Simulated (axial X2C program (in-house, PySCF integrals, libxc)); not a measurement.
# All-electron X2C curves of McC

Aim: find the lowest determinant of McC, scan the bond at several levels and fit the constants, once spin-free and once with spin–orbit coupling.

Computed with an in-house X2C program for linear molecules on PySCF integrals. Level: all-electron X2C, Mc dyall-cv3z, C dyall-v3z.

All values are calculated.

### 1 The job

Contents of task.json:

```json
{"zs": [115, 6], "q": 0, "bas": ["dyall-cv3z", "dyall-v3z"], "levels": ["PBE0", "HF", "BLYP"], "cc": true, "r0": 2.29, "thr": -1.0, "nmax": 90, "npts": 10, "nst": 2, "ntry": 6}
```

Keys: zs atomic numbers; q charge; bas basis sets; levels methods (HF also brings MP2); cc coupled cluster on or off; r0 starting distance in Å; thr threshold in hartree for freezing inner shells (an s shell follows its p shell); nmax most natural virtual spinors; npts points asked for on the curve; nst determinants followed; ntry starts of the search.

Run with:

```
$ python so2c_b.py task.json out
```

Spin-free means the one-electron spin-free X2C Hamiltonian; two-component (2c) means X2C with spin–orbit coupling and atomic mean-field two-electron Coulomb and Gaunt terms. Basis: Mc dyall-cv3z contracted to [14s16p11d8f1g], C dyall-v3z contracted to [7s6p2d1f]; Gaussian nuclei, density fitting. Masses: Mc 290.000 u, C 12.000 u.

Notation: σ, π±, δ± give the projection m of an orbital's angular momentum (0, ±1, ±2), α and β its spin, Λ and M_S the sums; ω is the projection of a spinor's total angular momentum and Ω the sum. Logs are in hartree.

The results follow Hamiltonian by Hamiltonian and level by level.

### 2 State search with PBE0

PBE0 moves the distance from 2.290 Å to 2.478 Å and compares determinants there.

Spin-free determinants:

```
ΔE (eV)             state                                  open shells
   0.00  M_S = 1/2, Λ = 1          beyond closed shells: π+α, π+β, π-α
   0.21  M_S = 3/2, Λ = 1           beyond closed shells: 2 × π+α, π-α
   0.35  M_S = 1/2, Λ = 0                     beyond closed shells: σα
   0.51  M_S = 3/2, Λ = 0  beyond closed shells: σα, π+α, π+β, 2 × π-α
   0.51  M_S = 3/2, Λ = 2  beyond closed shells: σα, 2 × π+α, π+β, π-α
   1.10  M_S = 1/2, Λ = 0  beyond closed shells: σβ, π+α, π+β, 2 × π-α
   1.10  M_S = 1/2, Λ = 2  beyond closed shells: σβ, 2 × π+α, π+β, π-α
```

Two-component determinants:

| ΔE (eV) | state | open shells |
| --- | --- | --- |
| 0.00 | Ω = 3/2 | excess of +ω over −ω: ω = 3/2 |
| 0.66 | Ω = 1/2 | excess of +ω over −ω: 2 × ω = -1/2, ω = 3/2 |
| 0.94 | Ω = 1/2 | excess of +ω over −ω: ω = 1/2 |
| 1.43 | Ω = 1/2 | excess of +ω over −ω: ω = 1/2 |
| 1.48 | Ω = 5/2 | excess of +ω over −ω: 2 × ω = 1/2, ω = 3/2 |
| 2.03 | Ω = 5/2 | excess of +ω over −ω: ω = -1/2, 2 × ω = 3/2 |
| 2.50 | Ω = 7/2 | excess of +ω over −ω: ω = 1/2, 2 × ω = 3/2 |

### 3 PBE0, spin-free

State followed: M_S = 1/2, Λ = 1 (beyond closed shells: π+α, π+β, π-α). The scan is laid around 2.478 Å, a first estimate of the minimum, and this SCF restarts from the orbitals of the search.

The SCF at the reference distance of 2.478 Å:

```text
spin-free X2C-1e  PBE0
basis functions 224  fitting functions 1163  grid points 5082
iter        total energy     max residual
   1     -50607.163527396     6.10e-06
   2     -50607.163527397     4.07e-06
converged
one-electron -68114.46110044  Coulomb 18124.34352582  exact exchange -186.87971502  xc functional -577.51582434  nuclear repulsion 147.34958658
```

Along the bond, energies from the lowest point:

```
R (Å)  E (eV)  μ (D)  HOMO (eV)  LUMO (eV)  iterations
1.976  0.4054  -3.56      -6.02      -4.55          13
2.062  0.1039  -3.65      -6.10      -4.42          15
2.156  0.0000  -3.70      -6.01      -4.30          17
2.255  0.0595  -3.75      -5.89      -4.22          15
2.329  0.1791  -3.78      -5.85      -4.19          14
2.404  0.4327  -3.60      -5.77      -4.02          14
2.478  0.6587  -3.57      -5.67      -3.96           2
2.565  0.9529  -3.53      -5.57      -3.90          14
2.651  1.2661  -3.48      -5.49      -3.85          13
2.763  1.6787  -3.41      -5.40      -3.80          15
2.899  2.1764  -3.30      -5.31      -3.74          16
3.098  1.5480  -1.61      -5.94      -4.05          46
```

Dipoles are positive if C is the positive end.

Outer orbitals at the reference distance:

| symmetry | occupied | ε (eV) | atomic character |
| --- | --- | --- | --- |
| δ+α | yes | -23.87 | 100% Mc d |
| δ-α | yes | -23.87 | 100% Mc d |
| δ+β | yes | -23.77 | 100% Mc d |
| σα | yes | -23.74 | 98% Mc d |
| δ-β | yes | -23.73 | 100% Mc d |
| π-α | yes | -23.70 | 100% Mc d |
| π+α | yes | -23.70 | 100% Mc d |
| σβ | yes | -23.68 | 98% Mc d |
| π+β | yes | -23.62 | 100% Mc d |
| π-β | yes | -23.59 | 100% Mc d |
| σα | yes | -20.45 | 88% Mc s, 6% C p, 5% C s |
| σβ | yes | -19.97 | 88% Mc s, 6% C p, 5% C s |
| σα | yes | -14.69 | 79% C s, 11% Mc p, 5% Mc s |
| σβ | yes | -14.25 | 79% C s, 11% Mc p, 5% Mc s |
| σα | yes | -6.53 | 58% C p, 35% Mc p, 5% C s |
| σβ | yes | -6.40 | 61% C p, 32% Mc p, 4% C s |
| π+α | yes | -6.16 | 61% Mc p, 38% C p |
| π-α | yes | -6.16 | 61% Mc p, 38% C p |
| π+β | yes | -5.67 | 55% Mc p, 44% C p |
| π-β | no | -3.96 | 67% Mc p, 32% C p |
| π-α | no | -3.04 | 58% C p, 37% Mc p, 4% Mc d |
| π+α | no | -3.04 | 58% C p, 37% Mc p, 4% Mc d |
| π+β | no | -2.63 | 52% C p, 43% Mc p, 4% Mc d |

PBE0 fields in the half plane through the axis: z from -2.4 to 4.8 Å across, distance from the axis 0.15 to 2.25 Å upwards; Mc lies at z = 0 and C at z = 2.478 Å; the ELF is damped to zero where the density is low.

log10 density (e/bohr³). Ten even steps from '0' (-4.79 ) to '9' (2.09 ):
```
1112222233222222221111000
1122233333333322222221100
1223333444333333333222110
2223344444444433333332211
2233445555544444444433221
2334455666554455555443221
2334556777655555555543321
2334567898765556766544322
```

ELF. Ten even steps from '0' (0.00 ) to '9' (0.98 ):
```
0000112222333210000000000
0001223333333321000000000
0012333333334332111110000
0123344443334443344442100
1234444444333455667775310
1234555555433577789997520
1345555545533687269998730
2345555555543693919999741
```

No constants are quoted: the dipole of the solution doesn't run smoothly along the scan, a sign that its character may change, so the fit is set aside.

### 4 HF, spin-free

Output at 2.478 Å:

```text
spin-free X2C-1e  HF
basis functions 224  fitting functions 1163  grid points 5082
iter        total energy     max residual
   1     -50590.286848108     4.38e+00
   2     -50590.343664129     1.71e-02
   3     -50590.344660902     2.33e-02
   4     -50590.350501121     1.37e-02
   5     -50590.355033089     1.00e-02
   6     -50590.357524460     1.14e-02
   7     -50590.351780802     6.59e-03
   8     -50590.350354984     4.60e-03
   9     -50590.351913940     4.13e-03
  10     -50590.352593871     9.63e-04
  11     -50590.352560971     7.47e-04
  12     -50590.352554514     5.29e-04
  13     -50590.352559568     2.64e-04
  14     -50590.352562726     1.73e-04
  15     -50590.352563128     1.50e-04
  16     -50590.352565377     1.28e-04
  17     -50590.352566188     4.55e-05
  18     -50590.352566395     1.24e-05
  19     -50590.352566398     2.08e-06
  20     -50590.352566398     6.31e-07
converged
one-electron -68113.22040502  Coulomb 18123.09585124  exact exchange -747.57759919  xc functional 0.00000000  nuclear repulsion 147.34958658
```

On the way the iterations pass 0.135 eV below the final energy, so this may not be the lowest solution of its occupation.

No constants are quoted: the lowest point is the long end of the scan.

### 5 BLYP, spin-free

Output at 2.478 Å:

```text
spin-free X2C-1e  BLYP
basis functions 224  fitting functions 1163  grid points 5082
iter        total energy     max residual
   1     -50612.199754745     1.54e+00
   2     -50612.183602019     5.08e-02
   3     -50611.359915879     1.52e-01
   4     -50612.141255095     7.62e-02
   5     -50612.138405488     7.81e-02
   6     -50612.158249814     6.82e-02
   7     -50612.207699580     1.60e-02
   8     -50612.197175412     3.57e-02
   9     -50612.206661477     1.97e-02
  10     -50612.210762530     6.51e-03
  11     -50612.211539545     1.90e-03
  12     -50612.211616417     8.25e-04
  13     -50612.211623071     3.15e-04
  14     -50612.211624309     8.92e-05
  15     -50612.211624423     9.02e-06
  16     -50612.211624428     5.90e-06
  17     -50612.211624428     1.50e-06
converged
one-electron -68112.64998654  Coulomb 18122.56728737  exact exchange 0.00000000  xc functional -769.47851183  nuclear repulsion 147.34958658
```

Re = 2.226 Å, ωe = 584 cm⁻¹, ωexe = 2.71 cm⁻¹, Be = 0.2952 cm⁻¹, De = 2.83 eV, μ = -3.42 D.

### 6 MP2 and beyond, spin-free

Correlated methods: 9 electrons correlated (frozen shells, counted by type: Mc 6 s, 5 p, 4 d, 2 f; C 1 s), 225 virtual spinors in MP2, 90 natural virtuals in coupled cluster.

Output of the correlated part at 2.478 Å:

```text
correlated 9  virtual 225  natural virtual 90  E(MP2) -0.222590388  MP2 remainder -0.006926928
iter   CCSD correlation   residual
   1     -0.209079031   3.17e-01
   2     -0.227945459   2.31e-01
   3     -0.238649637   9.55e-02
   4     -0.242511996   5.14e-02
   5     -0.244620860   2.88e-02
   6     -0.244827639   9.42e-03
   7     -0.244918641   6.07e-03
   8     -0.244996400   4.43e-03
   9     -0.244979117   3.26e-03
  10     -0.245130605   2.38e-03
  11     -0.245092908   1.63e-03
  12     -0.245118040   8.33e-04
  13     -0.245118338   4.65e-04
  14     -0.245119213   3.18e-04
  15     -0.245124790   2.27e-04
  16     -0.245128053   1.39e-04
  17     -0.245126431   7.71e-05
  18     -0.245127775   4.25e-05
  19     -0.245126295   2.76e-05
  20     -0.245126307   1.57e-05
(T) -0.026110356  T1 0.1667  D1 0.3622  max T2 0.176
```

T1 in the output is the amplitude norm over the root of the electron number; divide by √2 for the Lee–Taylor value.

MP2: No constants are quoted: the dipole of the HF reference doesn't run smoothly along the scan, a sign that its character may change, so the fit is set aside.

CCSD: No constants are quoted: the dipole of the HF reference doesn't run smoothly along the scan, a sign that its character may change, so the fit is set aside.


### 7 A higher determinant, spin-free

State: M_S = 3/2, Λ = 1 (beyond closed shells: 2 × π+α, π-α).

Output at the reference distance:

```text
spin-free X2C-1e  PBE0
basis functions 224  fitting functions 1163  grid points 5082
iter        total energy     max residual
   1     -50607.155722836     5.85e-06
   2     -50607.155722836     1.04e-05
converged
one-electron -68114.66185395  Coulomb 18124.64093160  exact exchange -186.91625977  xc functional -577.56812730  nuclear repulsion 147.34958658
```

```
R (Å)  E above the lowest PBE0 point (eV)
2.062                               1.604
2.156                               1.179
2.255                               0.934
2.329                               0.853
2.404                               0.838
2.478                               0.871
2.565                               0.956
2.651                               1.075
2.763                               1.261
```

Re = 2.387 Å, ωe = 472 cm⁻¹, ωexe = 2.22 cm⁻¹, Be = 0.2567 cm⁻¹, μ = -3.31 D.

### 8 The spin-free curves together

Energy (eV) of the followed determinant, spin-free, from each level's lowest point:

```
R (Å)  PBE0 (dipole not smooth)  HF (dipole not smooth)  MP2 (HF's dipole not smooth)  CCSD (HF's dipole not smooth)  CCSD(T) (HF's dipole not smooth)   BLYP
1.976                     0.405                   1.674                         0.495                          0.502                             0.604  0.636
2.062                     0.104                   1.416                         0.131                          0.148                             0.214  0.237
2.156                     0.000                   1.365                         0.000                          0.000                             0.023  0.033
2.255                     0.059                   1.486                         0.099                          0.030                             0.000  0.000
2.329                     0.179                   1.653                         0.312                          0.139                             0.063  0.061
2.404                     0.433                   1.861                         0.631                          0.302                             0.170  0.175
2.478                     0.659                   2.091                         1.034                          0.502                             0.303  0.324
2.565                     0.953                   2.368                         1.559                            n/a                               n/a  0.527
2.651                     1.266                   2.649                         1.900                            n/a                               n/a  0.747
2.763                     1.679                   0.044                         1.550                            n/a                               n/a  1.036
2.899                     2.176                   0.021                         1.651                            n/a                               n/a  1.379
3.098                     1.548                   0.000                         1.751                            n/a                               n/a  1.832
```

[end of part 1 of 2]

Timing: 13 timed runs behind this (inputs of 2 atoms) took 8.2 s to 1.8 min of wall time each (median 23 s), on one thread of Arm Neoverse N1. The hosts were shared, so the times are rough.
